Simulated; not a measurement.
# Mn2Co3Ge: what a guessed cell relaxes into, part 4 of 4

Aim: relax a trial structure of Mn2Co3Ge and see where it ends.

DFT PBE, scalar-relativistic, plane waves, PAW.

## 5. Changing settings: xc_grid 4, mp_grid.grid [4, 4, 4]

The input, input.yaml:

```yaml
crystal:
  lattice:
    - [1.9108376612, 1.1032226381, 6.7405674106]
    - [-1.9108376612, 1.1032226381, 6.7405674106]
    - [0.0, -2.2064452761, 6.7405674106]
  atoms:
    - { symbol: Mn, position: [0.384650368, 0.384650368, 0.384650368], spin: 3.13 }
    - { symbol: Mn, position: [0.615349632, 0.615349632, 0.615349632], spin: 3.13 }
    - { symbol: Co, position: [0.1250751815, 0.1250751815, 0.1250751815], spin: 1.87 }
    - { symbol: Co, position: [0.8749248185, 0.8749248185, 0.8749248185], spin: 1.87 }
    - { symbol: Co, position: [0.5, 0.5, 0.5], spin: 1.87 }
    - { symbol: Ge, position: [0.0, 0.0, 0.0], spin: -0.15 }
basis:
  ecutwfc: 420
  xc_grid: 4
kpoints:
  mp_grid: { grid: [4, 4, 4] }
hamiltonian:
  xc: pbe
scf:
  occupations: { method: gaussian, width: 0.1 }
output:
  forces: true
  eigenvalues: true
  stress: true
magnetization:
  spin_polarized: true
```

On the command line:

```sh
$ dft run input.yaml --threads 4 --pin off --max-ram 8192MiB --backend cpu --events-out ev --progress --plain --runs-dir out
```

Standard output:

```text
Warning: RAYON_NUM_THREADS=4 ignored (pool sized by the plan → 4); use --threads N
basis.fft_grid_basis auto: the FFT boxes are laid along the combinations [[1, 0, -1], [0, 1, -1], [0, 0, 1]] of the cell's own vectors, 3.822, 3.822 and 7.093 Å long. The dense box has 27×27×48 points. Along the cell's own vectors, as sized, it would have 48×48×48, 3.16 times as many. Of the 12 symmetry operations that the crystal satisfies within crystal.symmetry.tolerance (time reversal apart; of a slab, those that keep its plane) the dense box along the cell's own vectors carries 12, and the one as laid loses 8 of those. basis.fft_grid_basis: typed keeps the cell's own vectors: state it where this run's energies or levels are differenced outside the engine with another run's, or held beside a run that keeps those vectors.
Engine: dft, x86_64-unknown-linux-gnu
Pseudopotentials: kind: paw
Pseudopotential: Mn, paw, valence charge 15, recommended cutoff 420 eV (normal), Mn.paw
Pseudopotential: Co, paw, valence charge 17, recommended cutoff 420 eV (normal), Co.paw
Pseudopotential: Ge, paw, valence charge 14, recommended cutoff 420 eV (normal), Ge.paw
Functional definition: PBE
  parameter kappa = 0.804
  parameter beta = 0.06672455060314922
  exchange = pbe_x(kappa = kappa, mu = beta*pi^2/3)
  correlation = pbe_c(beta = beta)
Crystal: 6 atoms, lattice volume = 85.258 Å³
Basis set: ecut = 420 eV, 1661 PW (Γ), FFT grids on a1−a3, a2−a3, a3, exchange–correlation on 108×108×192 points (64 copies of the dense FFT grid, shifted against one another)
Bands: 65, of which v1, the nominal top of the filled ones, is band 48 counted from 1 (47 counted from 0)
Symmetry: 12 space group operations
Space group: R-3m (ITA 166), of the structure as read, at distance tolerance 4.4e-5 Å
Magnetic group: BNS 166.97 (UNI 1327), of the structure as read, at distance tolerance 4.4e-5 Å
k-points: 13 of 64
Non-local potential: Mn, projectors of the file, l = 0: 3, l = 1: 2, l = 2: 3, l = 3: 1
Non-local potential: Co, projectors of the file, l = 0: 3, l = 1: 2, l = 2: 3, l = 3: 1
Non-local potential: Ge, projectors of the file, l = 0: 2, l = 1: 2, l = 2: 3, l = 3: 1
PAW form: soft (Blöchl's): semilocal exchange-correlation on the pseudo side does not see the compensation charge
PAW one-centre angular grid: Mn, 590 points (default); XC on 64 Gauss nodes
PAW one-centre angular grid: Co, 590 points (default); XC on 64 Gauss nodes
PAW one-centre angular grid: Ge, 590 points (default); XC on 64 Gauss nodes
Initial density: superposition of atomic densities (chi_scale 0.1, normalization cell)
Starting moments: Σ|m| = 12.02 μB on 6 of 6 sites
Initial wavefunctions: pseudopotential atomic-orbital guess
Functional: x = pbe(κ = 0.804, μ = 0.2195149727645171), c = pbe(β = 0.06672455060314922)
SCF iter   1: F=—  HF=-27463.982699 eV  |F-HF|=—  |Δ(HF+E_count)|=         —  Δρ=4.31e-2 (↑2.53e-2 ↓4.31e-2)  dr2=3.10e0  dr2_m=2.63e-1  M=10.900 μB ∫|m|=11.284 μB  β_m=0.30  ethr=3.10e-3  ⟨swp⟩=5.4  Hψ=5293  notcnv=0  defer=23
Mixer restart at iter 1: flushing history
preconditioner: auto → Kerker (q_TF=auto, 2.778 Å⁻¹)  [metal: Δε(μ)=0.025 eV  Ē_g=11.133 eV  σ=0.100 eV  W_gap=0.14  n_scr=28 (ndim 8)  ℏωp=29.8 eV  f_vac=0.000  D(μ)=7.67/eV (n_scr^D=104)]
spin=Collinear: Kerker preconditioning applied to the charge; magnetization (m = ρ↑ − ρ↓) channel mixes plain (no charge-response kernel on spin).
SCF iter   2: F=—  HF=-27464.816887 eV  |F-HF|=—  |Δ(HF+E_count)|=   8.34e-1  Δρ=2.34e-2 (↑1.75e-2 ↓2.34e-2)  dr2=1.57e0  dr2_m=2.01e-1  M=11.093 μB ∫|m|=11.586 μB  β_m=0.38  ethr=3.10e-3  ⟨swp⟩=2.0  Hψ=2216  notcnv=0  defer=172
SCF iter   3: F=—  HF=-27466.759474 eV  |F-HF|=—  |Δ(HF+E_count)|=    1.94e0  Δρ=1.73e-2 (↑1.73e-2 ↓1.56e-2)  dr2=1.11e0  dr2_m=1.08e-1  M=11.032 μB ∫|m|=11.610 μB  β_m=0.67  ethr=1.65e-3  ⟨swp⟩=2.0  Hψ=1951  notcnv=0  defer=172
SCF iter   4: F=—  HF=-27468.866636 eV  |F-HF|=—  |Δ(HF+E_count)|=    2.11e0  Δρ=1.26e-2 (↑1.26e-2 ↓1.04e-2)  dr2=5.72e-1  dr2_m=8.27e-3  M=10.856 μB ∫|m|=11.575 μB  β_m=0.72  ethr=1.17e-3  ⟨swp⟩=2.7  Hψ=2498  notcnv=0  defer=171
SCF iter   5: F=—  HF=-27468.882068 eV  |F-HF|=—  |Δ(HF+E_count)|=   1.54e-2  Δρ=1.14e-2 (↑6.60e-3 ↓1.14e-2)  dr2=1.64e-1  dr2_m=1.14e-2  M=10.818 μB ∫|m|=11.571 μB  β_m=0.62  ethr=6.02e-4  ⟨swp⟩=2.1  Hψ=2574  notcnv=0  defer=169
SCF iter   6: F=—  HF=-27468.864550 eV  |F-HF|=—  |Δ(HF+E_count)|=   1.75e-2  Δρ=7.27e-3 (↑3.52e-3 ↓7.27e-3)  dr2=3.99e-2  dr2_m=1.17e-2  M=10.818 μB ∫|m|=11.568 μB  β_m=0.81  ethr=1.72e-4  ⟨swp⟩=2.0  Hψ=2599  notcnv=0  defer=172
SCF iter   7: F=—  HF=-27468.891243 eV  |F-HF|=—  |Δ(HF+E_count)|=   2.67e-2  Δρ=3.77e-3 (↑3.59e-3 ↓3.77e-3)  dr2=2.58e-2  dr2_m=1.42e-3  M=10.837 μB ∫|m|=11.589 μB  β_m=0.64  ethr=4.20e-5  ⟨swp⟩=2.0  Hψ=3193  notcnv=0  defer=172
SCF iter   8: F=—  HF=-27468.887093 eV  |F-HF|=—  |Δ(HF+E_count)|=   4.15e-3  Δρ=1.64e-3 (↑9.14e-4 ↓1.64e-3)  dr2=3.76e-3  dr2_m=5.49e-4  M=10.845 μB ∫|m|=11.599 μB  β_m=0.81  ethr=2.71e-5  ⟨swp⟩=2.2  Hψ=2980  notcnv=0  defer=172
SCF iter   9: F=—  HF=-27468.887315 eV  |F-HF|=—  |Δ(HF+E_count)|=   2.22e-4  Δρ=1.28e-3 (↑5.90e-4 ↓1.28e-3)  dr2=2.30e-3  dr2_m=1.43e-4  M=10.843 μB ∫|m|=11.595 μB  β_m=0.86  ethr=3.96e-6  ⟨swp⟩=2.0  Hψ=2372  notcnv=0  defer=172
SCF iter  10: F=—  HF=-27468.887525 eV  |F-HF|=—  |Δ(HF+E_count)|=   2.10e-4  Δρ=5.22e-4 (↑2.48e-4 ↓5.22e-4)  dr2=3.21e-4  dr2_m=7.61e-5  M=10.841 μB ∫|m|=11.594 μB  β_m=0.93  ethr=2.42e-6  ⟨swp⟩=2.1  Hψ=2420  notcnv=0  defer=172
SCF iter  11: F=—  HF=-27468.887513 eV  |F-HF|=—  |Δ(HF+E_count)|=   1.19e-5  Δρ=2.03e-4 (↑2.00e-4 ↓2.03e-4)  dr2=9.85e-5  dr2_m=6.74e-7  M=10.840 μB ∫|m|=11.594 μB  β_m=0.91  ethr=3.38e-7  ⟨swp⟩=2.0  Hψ=2445  notcnv=0  defer=172
SCF iter  12: F=—  HF=-27468.887525 eV  |F-HF|=—  |Δ(HF+E_count)|=   1.14e-5  Δρ=1.71e-4 (↑1.37e-4 ↓1.71e-4)  dr2=4.98e-5  dr2_m=7.55e-7  M=10.841 μB ∫|m|=11.594 μB  β_m=0.82  ethr=1.04e-7  ⟨swp⟩=2.0  Hψ=1974  notcnv=0  defer=172
SCF iter  13: F=—  HF=-27468.887528 eV  |F-HF|=—  |Δ(HF+E_count)|=   3.28e-6  Δρ=1.58e-4 (↑1.39e-4 ↓1.58e-4)  dr2=4.29e-5  dr2_m=1.69e-6  M=10.841 μB ∫|m|=11.594 μB  β_m=0.63  ethr=5.25e-8  ⟨swp⟩=2.0  Hψ=2929  notcnv=0  defer=172
SCF iter  14: F=—  HF=-27468.887523 eV  |F-HF|=—  |Δ(HF+E_count)|=   4.60e-6  Δρ=8.54e-5 (↑7.08e-5 ↓8.54e-5)  dr2=1.33e-5  dr2_m=2.38e-7  M=10.841 μB ∫|m|=11.594 μB  β_m=0.73  ethr=4.52e-8  ⟨swp⟩=1.0  Hψ=1710  notcnv=0  defer=172
SCF iter  15: F=—  HF=-27468.887522 eV  |F-HF|=—  |Δ(HF+E_count)|=   1.68e-6  Δρ=1.33e-5 (↑1.33e-5 ↓1.19e-5)  dr2=4.12e-7  dr2_m=8.31e-9  M=10.841 μB ∫|m|=11.594 μB  β_m=0.70  ethr=1.40e-8  ⟨swp⟩=2.0  Hψ=2133  notcnv=0  defer=172
SCF iter  16: F=—  HF=-27474.640657 eV  |F-HF|=—  |Δ(HF+E_count)|=         —  Δρ=2.81e-1 (↑2.81e-1 ↓2.73e-1)  dr2=1.23e-1  dr2_m=5.99e1  M=2.419 μB ∫|m|=9.838 μB  β_m=1.00  ethr=4.33e-10  ⟨swp⟩=2.0  Hψ=2426  notcnv=0  defer=172
Mixer restart at iter 16: flushing history
SCF iter  17: F=—  HF=-27468.566877 eV  |F-HF|=—  |Δ(HF+E_count)|=    6.07e0  Δρ=4.33e-2 (↑1.76e-2 ↓4.33e-2)  dr2=4.02e-1  dr2_m=7.16e-1  M=2.087 μB ∫|m|=10.624 μB  β_m=0.70  ethr=5.26e-5  ⟨swp⟩=3.2  Hψ=4061  notcnv=0  defer=173
SCF iter  18: F=—  HF=-27468.565979 eV  |F-HF|=—  |Δ(HF+E_count)|=   8.98e-4  Δρ=2.99e-2 (↑2.99e-2 ↓3.61e-3)  dr2=4.01e-1  dr2_m=1.89e-1  M=1.974 μB ∫|m|=10.836 μB  β_m=0.78  ethr=5.26e-5  ⟨swp⟩=2.6  Hψ=3632  notcnv=0  defer=179
SCF iter  19: F=—  HF=-27468.619637 eV  |F-HF|=—  |Δ(HF+E_count)|=   5.37e-2  Δρ=2.35e-2 (↑1.11e-2 ↓2.35e-2)  dr2=5.66e-1  dr2_m=3.78e-2  M=2.010 μB ∫|m|=10.933 μB  β_m=0.67  ethr=5.26e-5  ⟨swp⟩=3.3  Hψ=3826  notcnv=0  defer=179
SCF iter  20: F=—  HF=-27468.502334 eV  |F-HF|=—  |Δ(HF+E_count)|=   1.17e-1  Δρ=2.43e-3 (↑1.17e-3 ↓2.43e-3)  dr2=2.03e-3  dr2_m=2.12e-3  M=1.928 μB ∫|m|=11.043 μB  β_m=0.83  ethr=5.26e-5  ⟨swp⟩=2.4  Hψ=3483  notcnv=0  defer=179
SCF iter  21: F=—  HF=-27468.502041 eV  |F-HF|=—  |Δ(HF+E_count)|=         —  Δρ=2.07e-3 (↑2.07e-3 ↓1.06e-3)  dr2=6.14e-3  dr2_m=5.77e-4  M=1.908 μB ∫|m|=11.049 μB  ethr=2.13e-6  ⟨swp⟩=2.0  Hψ=2980  notcnv=0  defer=179
Mixer restart at iter 21: flushing history
SCF iter  22: F=—  HF=-27468.887522 eV  |F-HF|=—  |Δ(HF+E_count)|=         —  Δρ=1.58e-5 (↑4.54e-6 ↓1.58e-5)  dr2=3.13e-7  dr2_m=3.11e-8  M=10.841 μB ∫|m|=11.594 μB  β_m=0.83  ethr=4.33e-10  ⟨swp⟩=3.2  Hψ=4326  notcnv=0  defer=162
SCF iter  23: F=—  HF=-27468.887522 eV  |F-HF|=—  |Δ(HF+E_count)|=   2.66e-8  Δρ=1.93e-5 (↑1.66e-5 ↓1.93e-5)  dr2=7.02e-7  dr2_m=7.55e-9  M=10.841 μB ∫|m|=11.594 μB  β_m=0.60  ethr=3.30e-10  ⟨swp⟩=2.0  Hψ=3161  notcnv=0  defer=162
SCF iter  24: F=—  HF=-27468.887522 eV  |F-HF|=—  |Δ(HF+E_count)|=   3.66e-8  Δρ=4.03e-6 (↑2.79e-6 ↓4.03e-6)  dr2=3.60e-8  dr2_m=1.51e-9  M=10.841 μB ∫|m|=11.594 μB  β_m=0.73  ethr=3.30e-10  ⟨swp⟩=2.0  Hψ=2484  notcnv=0  defer=162
SCF iter  25: F=—  HF=-27468.887522 eV  |F-HF|=—  |Δ(HF+E_count)|=   1.22e-8  Δρ=4.82e-6 (↑1.61e-6 ↓4.82e-6)  dr2=3.49e-8  dr2_m=2.37e-9  M=10.841 μB ∫|m|=11.594 μB  β_m=0.86  ethr=3.79e-11  ⟨swp⟩=1.6  Hψ=1932  notcnv=0  defer=162
SCF iter  26: F=—  HF=-27468.887522 eV  |F-HF|=—  |Δ(HF+E_count)|=   1.07e-8  Δρ=8.37e-6 (↑4.62e-6 ↓8.37e-6)  dr2=1.62e-7  dr2_m=3.22e-9  M=10.841 μB ∫|m|=11.594 μB  β_m=0.69  ethr=3.67e-11  ⟨swp⟩=2.0  Hψ=2182  notcnv=0  defer=162
SCF iter  27: F=-27468.887522 eV  HF=-27468.887522 eV  |F-HF|=4.31e-8  |Δ(HF+E_count)|=   5.32e-9  Δρ=6.09e-6 (↑1.82e-6 ↓6.09e-6)  dr2=4.97e-8  dr2_m=3.86e-9  M=10.841 μB ∫|m|=11.594 μB  ethr=3.67e-11  ⟨swp⟩=7.7  Hψ=6887  notcnv=0
SCF 1 converged in 27 iterations: F = -27468.887522 eV  dr2 = 4.97e-8
SCF converged after 27 iterations
Magnetization: 10.8411 μB (52.9205 up, 42.0795 down)
Absolute magnetization: 11.5961 μB (∫|ρ↑−ρ↓|, with the PAW one-centre terms)
Spin contamination: 0.2345 ħ² per cell (⟨S²⟩ above its minimum at these occupations)
Per-site moments (μB) at R_I (Å): [(2.827285951253267, 0.9621834382263295), (2.8272859512532658, 0.962183438226331), (1.6347052618864106, 0.9740388027831028), (1.6347052618864095, 0.9740388027831034), (1.7986501434370428, 0.9621834382263295), (-0.13542758045104403, 1.0057946971879648)]
Free energy (F): -27468.887522 eV
Harris-Foulkes:  -27468.887522 eV  (|F-HF|=4.31e-8)
Internal energy: -27468.863491 eV  (E = F + TS)
E sigma→0 (E₀):  -27468.875506 eV
Entropy (-TS):   -0.024031 eV (-4.005 meV/atom)
Fermi energy:    14.201197 eV
--- Per-component energies (eV) ---
  E_band       = -1518.985696
  E_kinetic    = 2081.628144
  E_local      = -16526.868977  (includes V_loc(G=0)·N_el)
  E_nonlocal   = 2277.789253
  E_hartree    = 7004.457709
  E_xc         = -777.045050
  E_vxc        = -967.238226  (∫ρ·V_xc dr)
  E_paw        = -9175.590789  (= ΣΔE_a)
  E_vpaw       = -2393.224420  (= ΣTr[D̂ρ^β])
  E_aug_tail   = 0.000595  (compensation charges beyond the density's cutoff)
  E_ewald      = -12353.234375
  E_smearing   = -0.024031  (= −TS)
  E_closure    = -0.000000  (closes the sum)
  Σ components = -27468.887522   (vs F -27468.887522, Δ=0.00e0)
--- Forces (eV/Å), atoms counted from 1 ---
  atom   1  Mn     0.00000000     0.00000000     0.03176778
  atom   2  Mn     0.00000000    -0.00000000    -0.03176778
  atom   3  Co     0.00000000     0.00000000     0.05426251
  atom   4  Co     0.00000000    -0.00000000    -0.05426251
  atom   5  Co    -0.00000000     0.00000000     0.00000000
  atom   6  Ge     0.00000000    -0.00000000     0.00000000
  max |Σ_I F_I| component: 6.94e-18 eV/Å
--- Stress (GPa, compression-positive) ---
        0.486047       0.000000       0.000000
        0.000000       0.486047      -0.000000
        0.000000      -0.000000      -0.193777
  P = ⅓ Tr σ = 0.2594 GPa (2.594 kbar)
--- Band table (eV; the first three rows and the last of 26) ---
  k-point 0 ↑: bands = ["-82.0459", "-81.6690", "-81.6665", "-66.3142", "-66.3086", "-45.3713", "-45.3713", "-45.2318", "-44.9868", "-44.9625", "-44.9323", "-44.9323", "-44.8848", "-44.8848", "-35.1362", "-35.1362", "-35.1208", "-35.1208", "-34.9813", "-34.9443", "-9.9739", "-9.9739", "-9.9560", "-9.9242", "-9.9242", "3.5251", "7.9607", "8.7453", "10.1258", "10.1258", "10.3901", "10.3901", "10.5905", "10.7062", "10.7062", "10.7231", "11.4093", "11.4093", "11.5739", "11.5739", "12.2755", "12.2755", "12.4839", "12.6059", "12.6475", "12.6475", "12.9105", "12.9105", "13.3050", "13.4179", "13.4179", "13.6188", "13.6188", "18.1626", "18.1626", "19.4882", "19.9288", "20.0320", "21.0226", "21.0226", "22.6811", "22.6811", "22.8938", "22.8938", "23.9042"]
  k-point 1 ↑: bands = ["-82.0443", "-81.6699", "-81.6672", "-66.3133", "-66.3092", "-45.3772", "-45.3690", "-45.2397", "-44.9818", "-44.9664", "-44.9232", "-44.9115", "-44.9025", "-44.8883", "-35.1378", "-35.1373", "-35.1250", "-35.1202", "-34.9759", "-34.9480", "-9.9753", "-9.9720", "-9.9539", "-9.9249", "-9.9210", "4.1622", "8.4092", "9.4107", "9.8244", "10.0679", "10.3389", "10.4879", "10.5902", "10.6874", "10.8677", "11.1534", "11.2897", "11.4936", "11.5262", "11.8830", "11.9823", "12.1122", "12.3657", "12.5752", "12.6514", "12.7375", "12.7854", "12.8844", "13.0427", "13.3013", "13.3259", "13.5399", "13.9178", "15.1804", "16.7921", "17.3761", "18.9201", "19.1728", "19.9686", "20.6778", "22.2102", "22.8886", "23.5881", "24.2853", "25.3821"]
  k-point 2 ↑: bands = ["-82.0426", "-81.6706", "-81.6680", "-66.3120", "-66.3103", "-45.3830", "-45.3668", "-45.2464", "-44.9747", "-44.9649", "-44.9254", "-44.9111", "-44.8949", "-44.8940", "-35.1393", "-35.1391", "-35.1284", "-35.1197", "-34.9684", "-34.9540", "-9.9768", "-9.9702", "-9.9520", "-9.9252", "-9.9176", "5.0702", "8.5278", "9.7229", "9.9549", "10.2491", "10.4249", "10.4722", "10.7106", "10.9528", "11.0338", "11.2014", "11.2403", "11.3736", "11.4200", "11.9978", "12.1034", "12.1599", "12.2935", "12.3861", "12.5132", "12.5806", "12.7120", "12.9660", "12.9942", "13.2374", "13.3416", "13.5346", "13.9028", "14.2328", "15.3841", "16.0237", "16.0745", "17.6798", "19.5751", "21.4314", "22.0332", "22.8102", "24.4239", "24.6888", "25.2040"]
  k-point 12 ↓: bands = ["-79.8468", "-79.7010", "-79.6967", "-63.0920", "-63.0853", "-43.2168", "-43.2168", "-43.1689", "-43.0819", "-43.0547", "-43.0090", "-43.0090", "-42.9223", "-42.9223", "-31.9457", "-31.9457", "-31.9279", "-31.9279", "-31.8926", "-31.8586", "-9.9986", "-9.9986", "-9.9888", "-9.9628", "-9.9628", "3.6731", "7.1387", "10.7287", "11.6292", "11.6475", "11.6475", "11.9306", "11.9306", "12.2314", "12.2975", "12.2975", "12.6107", "12.6107", "13.1181", "13.1181", "14.7029", "14.7029", "14.7182", "14.8816", "14.8816", "14.9924", "15.0540", "15.0540", "15.4247", "15.4247", "15.4735", "16.0700", "16.0700", "17.7885", "19.5986", "19.5986", "20.1340", "21.1096", "21.1096", "23.4087", "23.8723", "23.8723", "24.1038", "24.1039", "25.3727"]
```

It took 11 s on 4 threads of Intel Xeon at 2.70GHz, shared host; peak memory 0.67 GiB.

| run | ending | energy change | pressure (GPa) | gap (eV) | abs. moment (μB) | force (eV/Å) | cycles | time |
| --- | --- | --- | --- | --- | --- | --- | --- | --- |
| step 4 | converged | 0 | 0.0 | 0.00 | 11.51 | 0.00 | - | 8.2 min |
| variant | converged | -2.4 meV/atom | 0.3 | 0.00 | 11.60 | 0.05 | 27 | 11 s |

Changing the numerical grids and k-point mesh moves the energy by -2.4 meV/atom, and the absolute moment goes from 11.51 to 11.60 μB and the largest force goes from 0.00 to 0.05 eV/Å. Of the settings changed, the mesh is the one that moves energies this far.

## 6. What came out

The summary covers parts 1 to 4. Changes of volume or cell count from the first structure of part 1.

| quantity | value |
| --- | --- |
| symmetry at the end (tolerance 0.05 Å) | space group R-3m (No. 166) |
| conventional cell | a = 3.822 Å, b = 3.822 Å, c = 20.222 Å, α = 90.00°, β = 90.00°, γ = 120.00° |
| volume | 14.21 Å³/atom |
| energy over the elements | +0.38 eV/atom |
| gap on the mesh | none (metal) |
| total moment | 10.72 μB/cell |

What this shows: The space group R-3m (No. 166) is kept, and the volume per atom grows by 6.8 % from the first guess. With a positive formation energy it can't be a ground state. No finished test with a distortion of lower symmetry is shown, so the end may be a saddle point. 
